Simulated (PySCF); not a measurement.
# CoCl₄−: ligand-field states

Aim: compute the ligand-field states of CoCl₄−.

Programs: PySCF 2.14.0, with routines of our own; each step states its level. All values are computed. Atoms count from 0.

## Step 1: The starting structure

5 atoms, charge -1, states of the metal's open shell are computed; geometry from: model geometry, bond lengths from ionic radii.

## Step 2: Ligand-field states: state-averaged CASSCF

The job: settings as JSON, then the geometry in Å.

```
{"job": {"kind": "lf", "basis": {"metal": "x2c-TZVPall", "ligand": "x2c-SVPall"}, "nevpt": true}, "charge": -1, "metal": "Co", "open_shell": "d6"}
Co     0.000000     0.000000     0.000000
Cl     1.270170     1.270170     1.270171
Cl    -1.270170    -1.270170     1.270171
Cl    -1.270170     1.270170    -1.270171
Cl     1.270170    -1.270170    -1.270171
```

Level: state-averaged CASSCF of the metal d shell, SC-NEVPT2 on the averaged canonical orbitals, state-interaction spin-orbit coupling.

The run is started by

```sh
$ OMP_NUM_THREADS=1 python lf_run.py task.json out
```

The driver reads the jobs from task.json and runs them one after another.

What it wrote:

```text
basis functions 120, electrons 96, active (6e, 5o)
stage 1: DIIS on the effective Fock matrix, level shift 0.30
cycle   1  E = -3226.2766461196  dE = -3.226e+03  max|g| = 3.774e+00
cycle   2  E = -3232.0998200515  dE = -5.823e+00  max|g| = 1.905e+00
cycle   3  E = -3234.1556984745  dE = -2.056e+00  max|g| = 1.763e+00
cycle   4  E = -3234.1223563912  dE =  3.334e-02  max|g| = 5.707e-01
cycle   5  E = -3234.6526427837  dE = -5.303e-01  max|g| = 4.718e-01
cycle   6  E = -3233.8362048625  dE =  8.164e-01  max|g| = 7.194e-01
cycle   7  E = -3234.1998477097  dE = -3.636e-01  max|g| = 7.028e-01
cycle   8  E = -3233.1172688112  dE =  1.083e+00  max|g| = 1.338e+00
cycle   9  E = -3232.4466257288  dE =  6.706e-01  max|g| = 1.591e+00
cycle  10  E = -3232.0917051157  dE =  3.549e-01  max|g| = 1.714e+00
cycle  11  E = -3232.0799573706  dE =  1.175e-02  max|g| = 1.705e+00
cycle  12  E = -3232.8265702646  dE = -7.466e-01  max|g| = 1.299e+00
cycle  13  E = -3233.1748499474  dE = -3.483e-01  max|g| = 1.119e+00
cycle  14  E = -3233.4076502974  dE = -2.328e-01  max|g| = 9.997e-01
cycle  15  E = -3233.5994325980  dE = -1.918e-01  max|g| = 9.172e-01
stage 2: quasi-Newton rotations from the point of smallest gradient
cycle  17  E = -3234.9007343531  dE = -2.481e-01  max|g| = 3.022e-01
cycle  18  E = -3234.9329441265  dE = -3.221e-02  max|g| = 1.484e-01
cycle  20  E = -3234.9467676779  dE = -1.382e-02  max|g| = 5.271e-02
cycle  21  E = -3234.9513574169  dE = -4.590e-03  max|g| = 3.597e-02
cycle  22  E = -3234.9552600564  dE = -3.903e-03  max|g| = 1.543e-02
cycle  23  E = -3234.9554976345  dE = -2.376e-04  max|g| = 2.103e-03
cycle  24  E = -3234.9555027948  dE = -5.160e-06  max|g| = 8.742e-04
cycle  25  E = -3234.9555034698  dE = -6.750e-07  max|g| = 1.912e-04
cycle  26  E = -3234.9555035447  dE = -7.487e-08  max|g| = 7.368e-05
cycle  27  E = -3234.9555035491  dE = -4.404e-09  max|g| = 3.210e-05
cycle  28  E = -3234.9555035497  dE = -6.703e-10  max|g| = 1.367e-05
cycle  29  E = -3234.9555035498  dE = -6.685e-11  max|g| = 6.481e-06
converged average energy = -3234.9555035498

 mult deg   label        CASSCF/cm-1   NEVPT2/cm-1
   5   2   5E                  0.0           0.0
   5   3   5T2              3677.7        7786.8
   3   3   3T1             18533.1       13427.6
   3   3   3T1             21929.8       19608.7
   3   2   3E              21409.3       20713.4
   3   3   3T2             22322.7       21212.0
   3   1   3A2             24577.6       22458.1
   3   1   3A1             26258.5       23656.9
   1   3   1T2             29033.2       23731.9
   1   2   1E              29044.9       24575.2
   3   3   3T1             26046.2       27531.6
   3   2   3E              28158.0       27591.2
   3   3   3T2             27013.0       28730.8
   1   1   1A1             32346.2       29376.2
   3   3   3T1             29541.5       30167.4
   1   3   1T2             32001.6       30247.3
   1   1   1A2             32020.9       30985.8
   1   3   1T1             33106.7       32091.9
   3   2   3E              35305.3       32987.5
   3   3   3T2             32637.1       34961.5
   1   2   1E              40890.3       35710.0
   3   3   3T1             32022.7       35868.5
   3   3   3T2             37568.7       35995.7
   1   2   1E              36938.7       37197.2
   1   3   1T2             36292.5       38786.1
   1   1   1A1             39890.1       40305.0
   1   3   1T2             46563.7       43793.4
   1   3   1T1             41421.3       45477.4
   1   3   1T1             50495.5       46703.3
   1   3   1T2             51446.0       47914.0
   1   1   1A2             51558.7       48772.9
   3   3   3T1             57809.6       50204.8
   1   1   1A1             47147.3       51082.2
   3   1   3A2             58849.0       52191.3
   3   3   3T2             60437.2       55248.8
   1   1   1A1             64540.9       57018.8
   3   3   3T1             62989.3       57937.9
   1   3   1T1             65505.8       58285.9
   1   2   1E              66938.2       60404.4
   1   3   1T2             71481.3       67045.5
   1   3   1T2             89446.3       76924.0
   1   2   1E              91457.4       79609.7
   1   1   1A1            116382.2       97417.0

spin-orbit levels / cm-1
      0.00  x1  5E 0.99
     19.26  x3  5E 0.99
     38.28  x2  5E 0.99
     61.57  x3  5E 1.00
     85.07  x1  5E 1.00
   7515.30  x3  5T2 1.00
   7752.56  x3  5T2 1.00
   7756.66  x2  5T2 0.99
   8077.71  x3  5T2 1.00
   8085.88  x3  5T2 0.99
   8095.41  x1  5T2 0.99
  13454.75  x3  3T1 0.99
  13476.40  x1  3T1 0.99
  13492.04  x2  3T1 0.99
  13507.44  x3  3T1 0.99
  19229.00  x3  3T1 0.99
  19247.99  x2  3T1 0.99
  20173.01  x3  3T1 0.98
  20612.31  x1  3T1 0.98
  20725.28  x3  3E 0.95
  20773.38  x3  3E 0.98
  21079.75  x1  3T2 1.00
  21093.31  x3  3T2 0.92
  21233.04  x2  3T2 0.95 1E 0.03
  21425.72  x3  3T2 0.99
  22468.03  x3  3A2 0.91 1T2 0.05 3T2 0.03
```

Run time: 12 s. Hardware: 1 thread of Arm Neoverse V1, shared host; peak memory 0.31 GiB.

From this job:

| quantity | value |
| --- | --- |
| spin-orbit constant ζ | 502 cm⁻¹ |

Powder susceptibility:

| T (K) | χT (cm³ K/mol) | μ(eff) |
| --- | --- | --- |
| 2 | 0.483 | 1.97 |
| 5 | 1.197 | 3.09 |
| 10 | 2.096 | 4.09 |
| 20 | 2.777 | 4.71 |
| 30 | 2.992 | 4.89 |
| 50 | 3.129 | 5.00 |
| 75 | 3.175 | 5.04 |
| 100 | 3.191 | 5.05 |
| 150 | 3.202 | 5.06 |
| 200 | 3.208 | 5.07 |
| 250 | 3.212 | 5.07 |
| 300 | 3.217 | 5.07 |

## Step 3: Ligand-field states: state-averaged CASSCF (angle to the S4 axis at 45°)

The job: settings as JSON, then the geometry in Å.

```
{"job": {"kind": "lf", "basis": {"metal": "x2c-TZVPall", "ligand": "x2c-SVPall"}, "nevpt": true, "reuse": true}, "charge": -1, "metal": "Co", "open_shell": "d6"}
Co     0.000000     0.000000     0.000000
Cl     1.100000     1.100000     1.555635
Cl    -1.100000    -1.100000     1.555635
Cl    -1.100000     1.100000    -1.555635
Cl     1.100000    -1.100000    -1.555635
```

Level: state-averaged CASSCF of the metal d shell, SC-NEVPT2 on the averaged canonical orbitals, state-interaction spin-orbit coupling.

What it wrote:

```text
basis functions 120, electrons 96, active (6e, 5o)
start from the orbitals of the previous structure
stage 1: DIIS on the effective Fock matrix, level shift 0.30
cycle   1  E = -3232.8656690474  dE = -3.233e+03  max|g| = 2.989e+00
cycle   2  E = -3234.5375662706  dE = -1.672e+00  max|g| = 7.380e-01
cycle   3  E = -3234.7729983939  dE = -2.354e-01  max|g| = 5.110e-01
cycle   4  E = -3234.6065516232  dE =  1.664e-01  max|g| = 3.882e-01
cycle   5  E = -3234.5607160991  dE =  4.584e-02  max|g| = 4.330e-01
cycle   6  E = -3234.5540196094  dE =  6.696e-03  max|g| = 4.336e-01
cycle   7  E = -3234.7019467453  dE = -1.479e-01  max|g| = 3.113e-01
cycle   8  E = -3234.8540063547  dE = -1.521e-01  max|g| = 1.092e-01
cycle   9  E = -3234.8590026277  dE = -4.996e-03  max|g| = 1.822e-01
cycle  10  E = -3234.8636478260  dE = -4.645e-03  max|g| = 2.260e-01
cycle  11  E = -3234.8434432423  dE =  2.020e-02  max|g| = 2.124e-01
cycle  12  E = -3234.8434386855  dE =  4.557e-06  max|g| = 2.701e-01
cycle  13  E = -3234.8640825429  dE = -2.064e-02  max|g| = 1.894e-01
cycle  14  E = -3234.7251751731  dE =  1.389e-01  max|g| = 2.224e-01
cycle  15  E = -3234.3705813508  dE =  3.546e-01  max|g| = 4.960e-01
cycle  16  E = -3234.1323979479  dE =  2.382e-01  max|g| = 6.086e-01
stage 2: quasi-Newton rotations from the point of smallest gradient
cycle  18  E = -3234.9102792680  dE = -5.627e-02  max|g| = 8.065e-02
cycle  19  E = -3234.9161827490  dE = -5.903e-03  max|g| = 1.844e-01
cycle  22  E = -3234.9317440673  dE = -1.556e-02  max|g| = 4.896e-02
cycle  23  E = -3234.9339894753  dE = -2.245e-03  max|g| = 5.872e-03
cycle  24  E = -3234.9340810169  dE = -9.154e-05  max|g| = 3.221e-03
cycle  25  E = -3234.9340958702  dE = -1.485e-05  max|g| = 1.408e-03
cycle  26  E = -3234.9340970285  dE = -1.158e-06  max|g| = 2.745e-04
cycle  27  E = -3234.9340971300  dE = -1.015e-07  max|g| = 4.446e-05
cycle  28  E = -3234.9340971370  dE = -6.943e-09  max|g| = 1.118e-05
cycle  29  E = -3234.9340971379  dE = -9.782e-10  max|g| = 6.404e-06
converged average energy = -3234.9340971379

 mult deg   label        CASSCF/cm-1   NEVPT2/cm-1
   5   1   5B1                 0.0           0.0
   5   1   5A1              1988.6        1878.7
   5   1   5B2              1667.0        3840.2
   3   2   3E              17914.9       10620.7
   5   2   5E               6284.5       11620.9
   3   2   3E              19548.1       14023.0
   1   1   1A1             27177.7       17465.0
   3   1   3A2             20750.8       18883.6
   3   1   3A2             22483.5       20760.5
   3   1   3B1             21916.7       20878.2
   1   2   1E              28379.7       21020.9
   3   1   3A1             21863.9       21131.2
   3   1   3B2             22663.3       21997.4
   3   1   3B1             24795.2       22408.6
   3   1   3A2             25013.8       22690.9
   3   1   3B2             25134.6       24283.3
   3   1   3A1             27090.6       24646.4
   1   2   1E              29838.4       25025.0
   3   1   3A1             27683.2       26175.2
   3   2   3E              26277.3       26219.5
   3   1   3A2             28670.6       27812.4
   1   1   1B1             31269.8       28852.2
   1   1   1B2             31988.6       28981.7
   3   1   3B1             30264.8       29062.2
   1   1   1A1             32849.9       30594.6
   3   2   3E              28040.5       30781.3
   1   1   1B2             33255.0       31187.6
   1   1   1A2             32982.5       31454.6
   3   1   3A1             35051.0       31475.9
   1   1   1B1             32892.0       31500.7
   3   2   3E              30706.9       31916.9
   3   2   3E              29713.8       32535.5
   3   1   3B2             32428.3       32724.6
   1   1   1A1             39879.6       34196.1
   1   1   1B2             34198.2       34497.5
   1   1   1B1             35777.0       34879.9
   1   1   1A1             37518.4       35508.1
   3   2   3E              32453.8       35926.5
   3   1   3B2             38417.8       36785.2
   3   2   3E              33914.9       36927.8
   3   1   3B1             38043.3       37132.1
   1   1   1B1             43031.7       37438.5
   1   2   1E              37088.3       38446.5
   3   2   3E              39601.5       39433.5
   3   1   3A2             34836.2       39738.6
   1   1   1B2             45340.2       40593.0
   1   2   1E              38740.5       42419.1
   1   2   1E              49251.5       43758.3
   1   1   1A2             48802.2       43981.6
   1   2   1E              41194.6       44321.0
   1   2   1E              48521.5       47260.5
   1   1   1A1             44024.1       48180.7
   1   1   1B1             52286.6       48564.5
   1   1   1B2             52915.3       49027.3
   3   1   3A2             58088.5       50137.1
   1   1   1A2             44918.4       50187.2
   3   2   3E              57662.8       50844.5
   1   1   1A1             48425.2       52393.1
   1   2   1E              54899.9       52986.8
   3   1   3A2             60801.1       54945.2

spin-orbit levels / cm-1
      0.00  x1  5B1 0.98
      0.28  x1  5B1 0.98
     62.74  x2  5B1 0.99
     83.80  x1  5B1 1.00
   1927.43  x1  5A1 0.99
   1935.23  x2  5A1 1.00
   1957.66  x1  5A1 1.00
   1958.22  x1  5A1 1.00
   3917.14  x1  5B2 1.00
   3931.59  x2  5B2 0.99
   3974.43  x1  5B2 0.98
   3974.55  x1  5B2 0.98
  10669.22  x1  3E 0.98
  10678.39  x1  3E 0.98
  10692.13  x1  3E 0.98
  10700.75  x2  3E 0.99
  10702.75  x1  3E 0.98
  11482.63  x2  5E 0.99
  11603.41  x1  5E 0.99
  11604.64  x1  5E 0.99
  11717.50  x2  5E 0.99
  11821.44  x1  5E 0.99
  11822.50  x1  5E 1.00
  11916.52  x2  5E 0.99
  13842.76  x1  3E 0.98
  13865.11  x1  3E 0.98
  14102.92  x2  3E 0.99
  14343.22  x1  3E 0.94 1A1 0.04
  14540.36  x1  3E 0.98
  17697.09  x1  1A1 0.95 3E 0.04
```

It took 8.7 s on 1 thread of Arm Neoverse V1, shared host; peak memory 0.31 GiB.

Key values:

| quantity | value |
| --- | --- |
| spin-orbit constant ζ | 502 cm⁻¹ |

Powder susceptibility:

| T (K) | χT (cm³ K/mol) | μ(eff) |
| --- | --- | --- |
| 2 | 2.547 | 4.51 |
| 20 | 2.947 | 4.85 |
| 100 | 3.340 | 5.17 |
| 300 | 3.364 | 5.19 |

## Step 4: Ligand-field states: state-averaged CASSCF (angle to the S4 axis at 50°)

The job: settings as JSON, then the geometry in Å.

```
{"job": {"kind": "lf", "basis": {"metal": "x2c-TZVPall", "ligand": "x2c-SVPall"}, "nevpt": true, "reuse": true}, "charge": -1, "metal": "Co", "open_shell": "d6"}
Co     0.000000     0.000000     0.000000
Cl     1.191685     1.191685     1.414133
Cl    -1.191685    -1.191685     1.414133
Cl    -1.191685     1.191685    -1.414133
Cl     1.191685    -1.191685    -1.414133
```

Method: state-averaged CASSCF of the metal d shell, SC-NEVPT2 on the averaged canonical orbitals, state-interaction spin-orbit coupling.

What it wrote:

```text
basis functions 120, electrons 96, active (6e, 5o)
start from the orbitals of the previous structure
stage 1: DIIS on the effective Fock matrix, level shift 0.30
cycle   1  E = -3234.2549559390  dE = -3.234e+03  max|g| = 1.507e+00
cycle   2  E = -3234.8219557874  dE = -5.670e-01  max|g| = 4.548e-01
cycle   3  E = -3234.8812726188  dE = -5.932e-02  max|g| = 1.417e-01
cycle   4  E = -3234.8255882344  dE =  5.568e-02  max|g| = 2.570e-01
cycle   5  E = -3234.6740142997  dE =  1.516e-01  max|g| = 3.728e-01
cycle   6  E = -3234.4229094588  dE =  2.511e-01  max|g| = 5.158e-01
cycle   7  E = -3234.0251643665  dE =  3.977e-01  max|g| = 7.685e-01
cycle   8  E = -3233.5772026113  dE =  4.480e-01  max|g| = 1.025e+00
cycle   9  E = -3233.2572586284  dE =  3.199e-01  max|g| = 1.187e+00
cycle  10  E = -3233.0326407850  dE =  2.246e-01  max|g| = 1.297e+00
cycle  11  E = -3232.8504395397  dE =  1.822e-01  max|g| = 1.367e+00
cycle  12  E = -3232.6657352692  dE =  1.847e-01  max|g| = 1.445e+00
cycle  13  E = -3232.3298557314  dE =  3.359e-01  max|g| = 1.591e+00
cycle  14  E = -3232.4035617430  dE = -7.371e-02  max|g| = 1.515e+00
cycle  15  E = -3232.5690992930  dE = -1.655e-01  max|g| = 1.320e+00
stage 2: quasi-Newton rotations from the point of smallest gradient
cycle  17  E = -3234.9405316658  dE = -5.926e-02  max|g| = 1.156e-01
cycle  18  E = -3234.9444023184  dE = -3.871e-03  max|g| = 6.271e-02
cycle  19  E = -3234.9510390471  dE = -6.637e-03  max|g| = 8.591e-03
cycle  20  E = -3234.9511886752  dE = -1.496e-04  max|g| = 1.712e-03
cycle  21  E = -3234.9512023434  dE = -1.367e-05  max|g| = 8.573e-04
cycle  22  E = -3234.9512041313  dE = -1.788e-06  max|g| = 1.761e-04
cycle  23  E = -3234.9512042119  dE = -8.053e-08  max|g| = 6.049e-05
cycle  24  E = -3234.9512042186  dE = -6.696e-09  max|g| = 1.239e-05
cycle  25  E = -3234.9512042190  dE = -4.188e-10  max|g| = 4.416e-06
converged average energy = -3234.9512042190

 mult deg   label        CASSCF/cm-1   NEVPT2/cm-1
   5   1   5B1                 0.0           0.0
   5   1   5A1              1002.3        1041.0
   5   1   5B2              2589.2        5769.8
   5   2   5E               5000.5        9669.8
   3   2   3E              18279.4       12240.4
   3   1   3A2             20076.6       17013.1
   3   2   3E              20816.9       17403.1
   3   1   3A2             22216.9       19588.0
   3   1   3B1             21745.9       20897.4
   3   1   3A1             21813.1       21242.4
   3   1   3B2             22607.8       21758.1
   1   1   1A1             28279.4       21854.2
   3   1   3B1             24845.8       22691.6
   1   2   1E              28807.5       22735.1
   3   1   3A1             26741.6       24185.5
   3   2   3E              24481.9       24271.0
   3   1   3A2             25272.2       25251.3
   3   1   3B2             26007.1       26510.7
   1   1   1B2             30667.4       26585.8
   1   1   1B1             30362.9       27031.5
   3   1   3A1             27897.3       27110.5
   1   2   1E              31101.2       28216.2
   3   1   3B1             29348.3       28614.2
   3   1   3A2             29071.4       29057.3
   3   2   3E              27089.9       29086.5
   1   1   1A1             32722.2       30097.0
   3   2   3E              28383.1       30701.3
   1   1   1B2             32692.8       30868.9
   3   2   3E              30307.9       31157.1
   1   1   1B1             32477.3       31405.3
   1   1   1A2             33110.4       31908.3
   3   1   3A1             35091.1       32040.6
   3   1   3B2             32738.9       34307.0
   1   1   1A1             39794.6       34839.9
   1   2   1E              35019.5       35104.2
   3   1   3B1             36709.7       35328.4
   3   2   3E              33201.6       35733.0
   3   2   3E              32170.9       35795.5
   3   1   3B2             37852.4       36161.5
   1   1   1B1             36365.9       36246.6
   1   1   1B2             35206.1       36748.3
   1   1   1B1             42215.4       36824.3
   3   2   3E              38479.3       37469.2
   3   1   3A2             33399.3       37748.2
   1   1   1A1             37882.3       37754.2
   1   2   1E              37565.7       40602.2
   1   1   1B2             45957.6       42194.4
   1   1   1A1             41806.0       42967.0
   1   2   1E              41304.2       44998.3
   1   1   1A2             49657.7       45351.8
   1   2   1E              47580.0       45436.9
   1   2   1E              50168.8       45744.0
   1   1   1A2             43174.7       47848.8
   1   1   1B2             52321.9       48809.9
   1   1   1B1             51975.4       48939.1
   1   2   1E              53058.7       50307.0
   3   1   3A2             58030.8       50315.7
   3   2   3E              57964.4       50789.2
   1   1   1A1             47721.6       51686.8
   3   1   3B1             59608.9       53307.1

spin-orbit levels / cm-1
      0.00  x1  5B1 0.99
      0.43  x1  5B1 0.99
     43.07  x2  5B1 1.00
     57.32  x1  5B1 1.00
   1060.63  x1  5A1 0.99
   1069.71  x2  5A1 0.99
   1096.20  x1  5A1 1.00
   1096.82  x1  5A1 1.00
   5809.81  x1  5B2 0.99
   5820.56  x2  5B2 0.99
   5852.93  x1  5B2 0.99
   5853.13  x1  5B2 0.99
   9512.80  x2  5E 0.99
   9631.05  x1  5E 0.99
   9640.04  x1  5E 0.99
   9749.73  x2  5E 0.99
   9851.16  x1  5E 1.00
   9857.02  x1  5E 0.99
   9948.26  x2  5E 1.00
  12270.90  x1  3E 0.99
  12281.25  x1  3E 0.99
  12290.25  x2  3E 0.99
  12297.64  x1  3E 0.99
  12307.32  x1  3E 0.99
  17043.62  x2  3A2 0.99
  17084.92  x1  3A2 1.00
  17161.42  x1  3E 0.99
  17181.65  x1  3E 0.99
  17406.57  x2  3E 0.96
  17636.73  x1  3E 0.92 3A2 0.05
```

Wall time 8 s (1 thread of Arm Neoverse V1, shared host); peak memory 0.31 GiB.

Key values:

| quantity | value |
| --- | --- |
| spin-orbit constant ζ | 502 cm⁻¹ |

Powder susceptibility:

| T (K) | χT (cm³ K/mol) | μ(eff) |
| --- | --- | --- |
| 2 | 2.377 | 4.36 |
| 20 | 2.921 | 4.83 |
| 100 | 3.234 | 5.08 |
| 300 | 3.258 | 5.10 |

(Part 1 of 3 ends here.)
